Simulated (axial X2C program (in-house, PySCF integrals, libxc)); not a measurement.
**TaSe⁺: EOM-EE-CCSD levels**

Aim: EOM-EE-CCSD levels of TaSe⁺, with spin–orbit coupling in the Hamiltonian from the start.

Program: an in-house X2C program for linear molecules on PySCF integrals. Level of theory: two-component X2C with atomic mean-field terms, Ta dyall-acv3z, Se dyall-acv3z. These are calculated values, not measurements.

### 1 Input

task.json

```json
{"zs": [73, 34], "q": 1, "bas": ["dyall-acv3z", "dyall-acv3z"], "r0": 2.33, "eom": "ee", "thr": -2.0, "nmax": 88}
```

Keys: zs atomic numbers; q charge; bas basis sets; r0 starting distance in Å; eom kind of EOM run; thr threshold in hartree for freezing inner shells (an s shell follows its p shell); nmax most natural virtual spinors.

Launch:

```bash
> python soeom.py task.json out
```

Nuclei are Gaussian, cores are contracted, and the Gaunt term is on.

### 2 EOM-EE-CCSD at 2.212 Å

Reference: the closed shell TaSe⁺; 18 electrons correlated, 84 virtual spinors; roots sought by Ω: 0: 5, 1: 4, 2: 3, 3: 1.

Output:

```text
two-component X2C + atomic mean field  HF
basis functions 312  fitting functions 1610  grid points 5798
iter        total energy     max residual
   1     -18025.464852557     1.03e+00
   2     -18025.520771720     2.40e-02
   3     -18025.523834494     1.54e-01
   4     -18025.526829060     1.04e-02
   5     -18025.526977449     7.93e-03
   6     -18025.527163130     8.72e-03
   7     -18025.527257389     1.25e-03
   8     -18025.527301659     1.49e-03
   9     -18025.527331893     2.05e-03
  10     -18025.527349198     1.04e-03
  11     -18025.527362177     3.17e-04
  12     -18025.527367273     4.99e-04
  13     -18025.527368112     1.87e-04
  14     -18025.527368204     2.78e-05
  15     -18025.527368230     4.66e-05
  16     -18025.527368241     3.04e-05
  17     -18025.527368243     4.86e-06
  18     -18025.527368243     3.81e-06
  19     -18025.527368243     4.80e-06
  20     -18025.527368243     1.81e-06
converged
one-electron -25935.16400282  Coulomb 7732.30366806  exact exchange -402.19390765  xc functional 0.00000000  nuclear repulsion 593.76936596  atomic mean-field constant -14.24249179
correlated 18  virtual 382  natural virtual 84  E(MP2) -0.540562959  MP2 remainder -0.127579314
iter   CCSD correlation   residual
   1     -0.376790928   3.14e-01
   2     -0.399447150   2.12e-01
   3     -0.406532699   7.76e-02
   4     -0.408722509   4.34e-02
   5     -0.409566435   2.42e-02
   6     -0.409887619   1.22e-02
   7     -0.409995135   6.90e-03
   8     -0.410052226   3.83e-03
   9     -0.410087174   2.41e-03
  10     -0.410091837   1.42e-03
  11     -0.410097617   7.39e-04
  12     -0.410102936   4.04e-04
  13     -0.410104039   2.33e-04
  14     -0.410106398   1.31e-04
  15     -0.410105699   8.14e-05
  16     -0.410106724   4.56e-05
  17     -0.410106052   2.87e-05
  18     -0.410106372   1.89e-05
  19     -0.410105862   1.21e-05
  20     -0.410105970   7.30e-06
  21     -0.410105818   4.77e-06
  22     -0.410105829   3.18e-06
(T) -0.029515949  T1 0.0623  D1 0.1522  max T2 0.151
EOM-EE-CCSD roots
2*Omega      energy/Eh   energy/eV  one-particle weight
    0       0.05462287      1.4864      0.960
    0       0.05584866      1.5197      0.955
    0       0.07064653      1.9224      0.913
    0       0.07275944      1.9799      0.907
    0       0.09482220      2.5802      0.938
    2      -0.01380492     -0.3757      0.970
    2       0.05898419      1.6050      0.955
    2       0.07710084      2.0980      0.908
    2       0.08209361      2.2339      0.913
    4      -0.00833400     -0.2268      0.970
    4       0.04800787      1.3064      0.947
    4       0.06814684      1.8544      0.956
    6      -0.00076596     -0.0208      0.970
```

T1 in the output is the amplitude norm over the root of the electron number; divide by √2 for the Lee–Taylor value.

```csv
Ω,excitation (eV),hole,particle,singles weight
1,-0.376,"43% Ta dσ, 38% Ta sσ, 9% Se pσ",96% Ta dδ,0.97
2,-0.227,"43% Ta dσ, 38% Ta sσ, 9% Se pσ",96% Ta dδ,0.97
3,-0.021,"43% Ta dσ, 38% Ta sσ, 9% Se pσ",97% Ta dδ,0.97
2,1.306,"42% Ta dσ, 38% Ta sσ, 9% Se pσ",97% Ta dδ,0.95
0⁻,1.486,"43% Ta dσ, 37% Ta sσ, 8% Se pσ","57% Ta dπ, 16% Ta pπ, 14% Se pπ",0.96
0⁺,1.520,"43% Ta dσ, 37% Ta sσ, 8% Se pσ","58% Ta dπ, 17% Ta pπ, 14% Se pπ",0.95
1,1.605,"43% Ta dσ, 37% Ta sσ, 8% Se pσ","58% Ta dπ, 15% Ta pπ, 14% Se pπ",0.96
2,1.854,"43% Ta dσ, 37% Ta sσ, 8% Se pσ","57% Ta dπ, 18% Se pπ, 16% Ta pπ",0.96
0⁻,1.922,"52% Se pπ, 34% Ta dπ",91% Ta dδ,0.91
0⁺,1.980,"52% Se pπ, 34% Ta dπ",96% Ta dδ,0.91
1,2.098,"44% Ta dσ, 36% Ta sσ, 8% Se pσ","59% Ta dπ, 19% Se pπ, 12% Ta pπ",0.91
1,2.234,"55% Se pπ, 31% Ta dπ",86% Ta dδ,0.91
0⁻,2.580,"52% Se pπ, 34% Ta dπ","53% Ta dπ, 18% Se pπ, 13% Ta dδ",0.94
```

Run time: 2.9 min. Hardware: 1 thread of Arm Neoverse N1, shared host; peak memory 1.1 GiB.

### 3 Results

```
              quantity                          value
lowest root at 2.212 Å               Ω = 1, -0.376 eV
             next root  Ω = 2, about 1200 cm⁻¹ higher
   T1 of the reference                          0.044
```

What this shows: The lowest root lies 0.38 eV below the closed-shell reference. Errors of 0.1 to 0.3 eV are usual at this size, and roots led by higher excitations are left out, so the list is incomplete, and low states of that kind can be missing. The reference has multireference character, which lowers the reliability.
